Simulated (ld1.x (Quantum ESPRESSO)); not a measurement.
# A TM potential for As, from input to tests

Do these settings give a usable potential? It is generated, then checked for transferability, scattering, ghosts and hardness.

Program: ld1.x (Quantum ESPRESSO) 7.5. Reference atom: LDA (PZ), scalar-relativistic, spherical and spin-unpolarised. All values are calculated.

### 1 Settings

The settings as typed:

```json
{
  "element": "arsenic (As, Z = 33)",
  "type": "norm-conserving Troullier–Martins (Kleinman–Bylander form)",
  "frozen core": "[Ar] 3d10",
  "valence charge": "5",
  "reference configuration": "4s1 4p4",
  "partial waves": "4s (bound): rc 1.40 bohr; 4p (bound): rc 1.35 bohr",
  "local potential": "the p channel",
  "core correction": "a·sin(br)/r model core, default radius (core density twice the valence density)"
}
```

The outer shells as boxes (Hund's rule for the drawing; the calculation is spin-unpolarised):

```
[Ar] core
3d [↑↓][↑↓][↑↓][↑↓][↑↓]
4s [↑ ]
4p [↑↓][↑ ][↑ ]
```

The nodes and maxima of the atom's own shells, from an earlier all-electron run, set the scale for the radii.

All-electron outer shells of the reference configuration (LDA (PZ), scalar-relativistic, ld1.x):

```
shell  level (eV)  outermost node (bohr)  outermost maximum (bohr)
   3p     -135.08                   0.22                      0.52
   3d      -42.52                      –                      0.47
   4s      -15.59                   0.73                      1.59
   4p       -5.98                   0.78                      1.95
```

### 2 Generation

Contents of As.in:

```
 &input
   title='As', zed=33., rel=1, dft='PZ', iswitch=3,
   config='[Ar] 3d10 4s1 4p4',
   nld=2, rlderiv=1.55, eminld=-3.0, emaxld=5.0, deld=0.02
 /
 &inputp
   pseudotype=2, tm=.true., lloc=1,
   nlcc=.true.,
   file_pseudopw='As.UPF', file_wfcaegen='ae.wfc', file_wfcncgen='nc.wfc', file_beta='beta', file_chi='chi'
 /
2
4S  1  0   1.00   0.00  1.40  1.40  0.0
4P  2  1   4.00   0.00  1.35  1.35  0.0
 &test
   configts(1)='4s1 4p4'
 /
```

The run is started by

```
$ ld1.x < As.in > As.out
```

What the program wrote to As.out (without the banner and most projector matrices):

```text
     Program LD1 v.7.5
     --------------------------- All-electron run ----------------------------

     As
     scalar relativistic calculation

     atomic number is 33.00
     dft =PZ   lsd =0 sic =0 latt =0  beta=0.20 tr2=1.0E-14
     Exchange-correlation= PZ
                           (   1   1   0   0   0   0   0)
     mesh =1209 r(mesh) =  99.83237 a.u. xmin = -7.00 dx = 0.01250
     1 Ry =  13.60569312 eV, c = 137.03599908

     n l     nl                  e(Ry)          e(Ha)          e(eV)
     1 0     1S 1( 2.00)      -859.9701      -429.9851    -11700.4898
     2 0     2S 1( 2.00)      -109.2183       -54.6091     -1485.9906
     2 1     2P 1( 6.00)       -95.8880       -47.9440     -1304.6228
     3 0     3S 1( 2.00)       -14.0511        -7.0255      -191.1747
     3 1     3P 1( 6.00)        -9.9284        -4.9642      -135.0825
     3 2     3D 1(10.00)        -3.1254        -1.5627       -42.5238
     4 0     4S 1( 1.00)        -1.1456        -0.5728       -15.5873
     4 1     4P 1( 4.00)        -0.4395        -0.2198        -5.9801

     final scf error:  3.7E-15 reached in  24 iterations

     Etot =   -4514.804494 Ry,   -2257.402247 Ha,  -61427.044451 eV

     Ekin =    4600.048341 Ry,    2300.024170 Ha,   62586.846074 eV
     Encl =  -10885.478166 Ry,   -5442.739083 Ha, -148104.475421 eV
     Eh   =    1931.511633 Ry,     965.755816 Ha,   26279.554536 eV
     Exc  =    -160.886301 Ry,     -80.443150 Ha,   -2188.969638 eV

     normalization and overlap integrals

     s(1S/1S) =  1.000000  <r> =   0.0456  <r2> =    0.0028  r(max) =   0.0299
     s(2S/2S) =  1.000000  <r> =   0.2031  <r2> =    0.0486  r(max) =   0.1701
     s(2P/2P) =  1.000000  <r> =   0.1774  <r2> =    0.0385  r(max) =   0.1358
     s(3S/3S) =  1.000000  <r> =   0.5994  <r2> =    0.4143  r(max) =   0.5239
     s(3P/3P) =  1.000000  <r> =   0.6178  <r2> =    0.4489  r(max) =   0.5239
     s(3D/3D) =  1.000000  <r> =   0.6774  <r2> =    0.5803  r(max) =   0.4740
     s(4S/4S) =  1.000000  <r> =   1.9071  <r2> =    4.1905  r(max) =   1.5936
     s(4P/4P) =  1.000000  <r> =   2.4739  <r2> =    7.2411  r(max) =   1.9464

     ------------------------ End of All-electron run ------------------------

     --------------------- Generating NC pseudopotential ---------------------

      Generating local pot.: lloc=1, matching radius rcloc =   1.3500

      Computing core charge for nlcc:

       r > 1.27 : true rho core
       r < 1.27 : rho core = a sin(br)/r    a=   5.17  b=   2.12

      Integrated core pseudo-charge :   4.06

      Wfc   4S  rcut= 1.389  Using Troullier-Martins method

     ------------------- End of pseudopotential generation -------------------

     [... the all-electron block is printed once more ...]


     Computing logarithmic derivative in   1.54460
     Computing logarithmic derivative in   1.54460
     Computing the partial wave expansion
     R is outside the sphere for l=    0 j= 0.00
       no projector for channel:   1

     ---------------------- Testing the pseudopotential ----------------------

     As
     scalar relativistic calculation

     atomic number is 33.00   valence charge is  5.00
     dft =PZ   lsd =0 sic =0 latt =0  beta=0.20 tr2=1.0E-14
     mesh =1209 r(mesh) =  99.83237 xmin = -7.00 dx = 0.01250

     n l     nl             e AE (Ry)        e PS (Ry)    De AE-PS (Ry)
     1 0     4S   1( 1.00)       -1.14564       -1.14565        0.00000
     2 1     4P   1( 4.00)       -0.43953       -0.43952       -0.00001

     eps = 2.6E-15  iter = 18

     Etot =   -4514.804494 Ry,   -2257.402247 Ha,  -61427.044451 eV
     Etotps =   -16.492344 Ry,      -8.246172 Ha,    -224.389771 eV

     Ekin =       4.739412 Ry,       2.369706 Ha,      64.482991 eV
     Encl =     -22.821103 Ry,     -11.410552 Ha,    -310.496926 eV
     Ehrt =       9.605166 Ry,       4.802583 Ha,     130.684944 eV
     Ecxc =      -8.002745 Ry,      -4.001372 Ha,    -108.882887 eV
     (Ecc =      -4.602064 Ry,      -2.301032 Ha,     -62.614274 eV)
     Epseu=      -0.013075 Ry,      -0.006537 Ha,      -0.177894 eV

     ---------------------- End of pseudopotential test ----------------------
```

It took 2.1 s on 1 thread, shared host. This counts the later configuration tests of the new file too.

All-electron and pseudo partial waves u(r) = r·R(r), from the program's wave files:

| r (bohr) | 4s AE | 4s PS | 4p AE | 4p PS |
| --- | --- | --- | --- | --- |
| 0.070 | 0.0612 | 0.0198 | 0.1515 | 0.0052 |
| 0.140 | 0.2392 | 0.0401 | 0.1529 | 0.0203 |
| 0.210 | 0.1001 | 0.0612 | 0.0144 | 0.0432 |
| 0.280 | -0.1278 | 0.0835 | -0.1385 | 0.0713 |
| 0.350 | -0.3021 | 0.1075 | -0.2448 | 0.1012 |
| 0.420 | -0.3814 | 0.1338 | -0.2913 | 0.1299 |
| 0.490 | -0.3736 | 0.1628 | -0.2861 | 0.1553 |
| 0.560 | -0.3028 | 0.1952 | -0.2432 | 0.1766 |
| 0.630 | -0.1931 | 0.2316 | -0.1761 | 0.1945 |
| 0.700 | -0.0642 | 0.2727 | -0.0952 | 0.2106 |
| 0.770 | 0.0700 | 0.3188 | -0.0085 | 0.2274 |
| 0.840 | 0.2002 | 0.3703 | 0.0788 | 0.2473 |
| 0.910 | 0.3207 | 0.4268 | 0.1631 | 0.2725 |
| 0.980 | 0.4282 | 0.4871 | 0.2422 | 0.3048 |
| 1.050 | 0.5212 | 0.5492 | 0.3147 | 0.3446 |
| 1.120 | 0.5995 | 0.6101 | 0.3800 | 0.3909 |
| 1.190 | 0.6635 | 0.6663 | 0.4379 | 0.4404 |
| 1.260 | 0.7141 | 0.7145 | 0.4885 | 0.4888 |
| 1.330 | 0.7524 | 0.7524 | 0.5321 | 0.5321 |
| 1.400 | 0.7798 | 0.7798 | 0.5690 | 0.5690 |
| 1.470 | 0.7974 | 0.7974 | 0.5996 | 0.5996 |
| 1.540 | 0.8066 | 0.8066 | 0.6246 | 0.6246 |
| 1.610 | 0.8085 | 0.8085 | 0.6443 | 0.6443 |
| 1.680 | 0.8041 | 0.8041 | 0.6593 | 0.6593 |
| 1.750 | 0.7946 | 0.7946 | 0.6700 | 0.6700 |
| 1.820 | 0.7807 | 0.7807 | 0.6770 | 0.6770 |

(Continued in part 2 of 2.)
